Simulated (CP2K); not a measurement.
# CH8FNSi2 (SMILES C[SiH2]N[SiH2]F): GFN1-xTB

Aim: the vertical electron affinity of CH8FNSi2 at GFN1-xTB, from 2 runs. 

The results are computed with CP2K 2026.2.

3 further runs of the same task are left out: 1 that didn't finish, 2 set aside as unsound or not needed.

### 1 The molecule

CH8FNSi2 has 13 atoms, charge 0, and is taken as a singlet. SMILES: `C[SiH2]N[SiH2]F`. Geometry: a rough force-field guess. This is one conformer, not always the lowest.

Bond lengths: C1–Si2 1.846 Å, Si2–N3 1.703 Å, N3–Si4 1.731 Å, Si4–F5 1.652 Å, C1–H6 1.122 Å, C1–H7 1.044 Å, C1–H8 1.103 Å, Si2–H9 1.478 Å, Si2–H10 1.488 Å, N3–H11 0.987 Å, Si4–H12 1.485 Å, Si4–H13 1.356 Å. Some angles: C1–Si2–N3 110.3°, Si2–N3–Si4 107.8°, N3–Si4–F5 102.1°, C1–Si2–H9 109.9°, C1–Si2–H10 107.3°, N3–Si2–H9 108.6°, N3–Si2–H10 111.2°, Si2–C1–H6 109.8°, Si2–C1–H7 114.0°, Si2–C1–H8 108.2°.

### 2 A single-point energy at GFN1-xTB

The input, molecule.inp:

```
&GLOBAL
  PROJECT_NAME molecule
  RUN_TYPE ENERGY
  PRINT_LEVEL MEDIUM
&END
&FORCE_EVAL
  METHOD Quickstep
  &DFT
    &QS
      METHOD XTB
      EPS_DEFAULT 1.0E-10
      &XTB
        GFN_TYPE 1
        CHECK_ATOMIC_CHARGES F
      &END
    &END
    &POISSON
      PERIODIC NONE
      POISSON_SOLVER ANALYTIC
    &END
    ! SCF settings
    &SCF
      SCF_GUESS ATOMIC
      EPS_SCF 1.0E-07
      MAX_SCF 50
      &OT
        MINIMIZER DIIS
        PRECONDITIONER FULL_ALL
      &END
      &OUTER_SCF
        EPS_SCF 1.0E-07
        MAX_SCF 5
      &END
    &END
    ! extra output
    &PRINT
      &MOMENTS
        PERIODIC F
        REFERENCE COM
        MAX_MOMENT 1
      &END
      &MO_CUBES
        NLUMO 3
        NHOMO -1
        WRITE_CUBE F
      &END
      &HIRSHFELD OFF
      &END
    &END
  &END
  ! atoms, cell and kinds
  &SUBSYS
    ! vacuum box
    &CELL
      ABC 13.4 13.5 15.9
      PERIODIC NONE
    &END
    &COORD
      C     -0.433900     0.207600     2.196200
      Si     0.186400     0.507400     0.483700
      N     -0.296900    -0.756600    -0.550500
      Si     0.534200    -0.556700    -2.055700
      F     -0.193700    -1.693700    -3.007900
      H     -0.205600     1.095100     2.844400
      H     -0.070600    -0.668300     2.632900
      H     -1.536300     0.204700     2.168200
      H     -0.363500     1.777600    -0.035100
      H      1.669200     0.602600     0.560700
      H     -1.278600    -0.765400    -0.651800
      H      0.137200     0.768500    -2.594900
      H      1.872600    -0.757400    -1.975400
    &END
    &TOPOLOGY
      &CENTER_COORDINATES
      &END
    &END
  &END
&END
```

Command:

```
$ OMP_NUM_THREADS=1 cp2k.psmp -i molecule.inp -o molecule.out
```

The program printed:

```text
CP2K| version string:                                       CP2K version 2026.2
[...]
 GLOBAL| Method name                                                        CP2K
[...]
 GLOBAL| Run type                                                         ENERGY
[...]
                             - Atoms:                                         13
[...]
                             - Spherical basis functions:                     46
[...]
 Number of electrons:                                                         32
[...]
     1 OT DIIS     0.15E+00    0.0     0.08534269       -18.4820534990 -1.85E+01
[...]
    19 OT DIIS     0.15E+00    0.0     0.00000005       -18.6132417141 -4.62E-13
  *** SCF run converged in    19 steps ***
[...]
 TB_DIPOLE| Moment [Debye]          0.07054911       1.16478985       0.98629585
 TB_DIPOLE| Derivative [a.u.]       0.00000000       0.00000000       0.00000000
[...]
 ENERGY| Total FORCE_EVAL ( QS ) energy [hartree]            -18.613241714088705
[...]
```

Run time: 0.85 s. Hardware: 1 thread of Arm Neoverse N1, shared host; peak memory 0.15 GiB.

### 3 The doublet anion, same level

The input, run.inp:

```
&GLOBAL
  PROJECT_NAME run
  RUN_TYPE ENERGY
  PRINT_LEVEL MEDIUM
&END GLOBAL

&FORCE_EVAL
  METHOD QUICKSTEP
  &DFT
    CHARGE -1
    MULTIPLICITY 2
    UKS T
    ! Quickstep
    &QS
      METHOD XTB
      EPS_DEFAULT 1.0E-10
      &XTB
        GFN_TYPE 1
        CHECK_ATOMIC_CHARGES F
      &END XTB
    &END QS
    &POISSON
      PERIODIC NONE
      POISSON_SOLVER ANALYTIC
    &END POISSON
    ! SCF settings
    &SCF
      SCF_GUESS ATOMIC
      EPS_SCF 1.0E-07
      MAX_SCF 30
      &OT
        MINIMIZER CG
        PRECONDITIONER FULL_ALL
      &END OT
      &OUTER_SCF
        EPS_SCF 1.0E-07
        MAX_SCF 10
      &END OUTER_SCF
    &END SCF
    &PRINT
      &MOMENTS
        PERIODIC F
        REFERENCE COM
        MAX_MOMENT 1
      &END MOMENTS
      &MO_CUBES
        NLUMO 3
        NHOMO -1
        WRITE_CUBE F
      &END MO_CUBES
      &HIRSHFELD OFF
      &END HIRSHFELD
    &END PRINT
  &END DFT
  &SUBSYS
    &CELL
      ABC 13.4 13.5 15.9
      PERIODIC NONE
    &END CELL
    &COORD
      C     -0.433900     0.207600     2.196200
      Si     0.186400     0.507400     0.483700
      N     -0.296900    -0.756600    -0.550500
      Si     0.534200    -0.556700    -2.055700
      F     -0.193700    -1.693700    -3.007900
      H     -0.205600     1.095100     2.844400
      H     -0.070600    -0.668300     2.632900
      H     -1.536300     0.204700     2.168200
      H     -0.363500     1.777600    -0.035100
      H      1.669200     0.602600     0.560700
      H     -1.278600    -0.765400    -0.651800
      H      0.137200     0.768500    -2.594900
      H      1.872600    -0.757400    -1.975400
    &END COORD
    &TOPOLOGY
      &CENTER_COORDINATES
      &END CENTER_COORDINATES
    &END TOPOLOGY
  &END SUBSYS
&END FORCE_EVAL
```

Command:

```
$ OMP_NUM_THREADS=1 cp2k.psmp -i run.inp > run.out 2>&1
```

The program printed:

```text
CP2K| version string:                                       CP2K version 2026.2
[...]
 GLOBAL| Method name                                                        CP2K
[...]
 GLOBAL| Run type                                                         ENERGY
[...]
                             - Atoms:                                         13
[...]
                             - Spherical basis functions:                     46
[...]
 Number of electrons:                                                         17
[...]
     1 OT CG       0.15E+00    0.0     0.02626759       -18.6201256259 -1.86E+01
[...]
    17 OT CG       0.32E+00    0.0     0.00000005       -18.7165509275 -5.23E-12
  *** SCF run converged in    17 steps ***
[...]
 TB_DIPOLE| Moment [Debye]         -0.31641464      -0.18214439      -0.38989436
 TB_DIPOLE| Derivative [a.u.]       0.00000000       0.00000000       0.00000000
[...]
 ENERGY| Total FORCE_EVAL ( QS ) energy [hartree]            -18.716550927454961
[...]
```

It took 1.1 s on 1 thread of Arm Neoverse N1, shared host; peak memory 0.15 GiB.

### 4 What came out

At GFN1-xTB:

| quantity | value |
| --- | --- |
| singlet CH8FNSi2: total energy | -18.61324 Eh |
| singlet CH8FNSi2: dipole moment (from atomic charges alone) | 1.53 D |
| singlet CH8FNSi2: HOMO energy | -11.26 eV |
| singlet CH8FNSi2: dispersion energy | -12.19 kJ/mol |
| doublet anion: total energy | -18.71655 Eh |
| doublet anion: HOMO energy (highest over α and β) | -0.23 eV |
| doublet anion: dispersion energy | -12.19 kJ/mol |
| vertical electron affinity (to the doublet anion) | 2.811 eV |

In words: At fixed nuclei the extra electron is bound by 2.81 eV (271 kJ/mol). A minimal valence basis can't be trusted even for the sign of an electron affinity. xTB total energies overstate such differences by several eV unless an empirical shift is taken off; none is applied here. The dipole (singlet CH8FNSi2) comes from point charges on the atoms alone, without atomic dipoles, so it is partial.
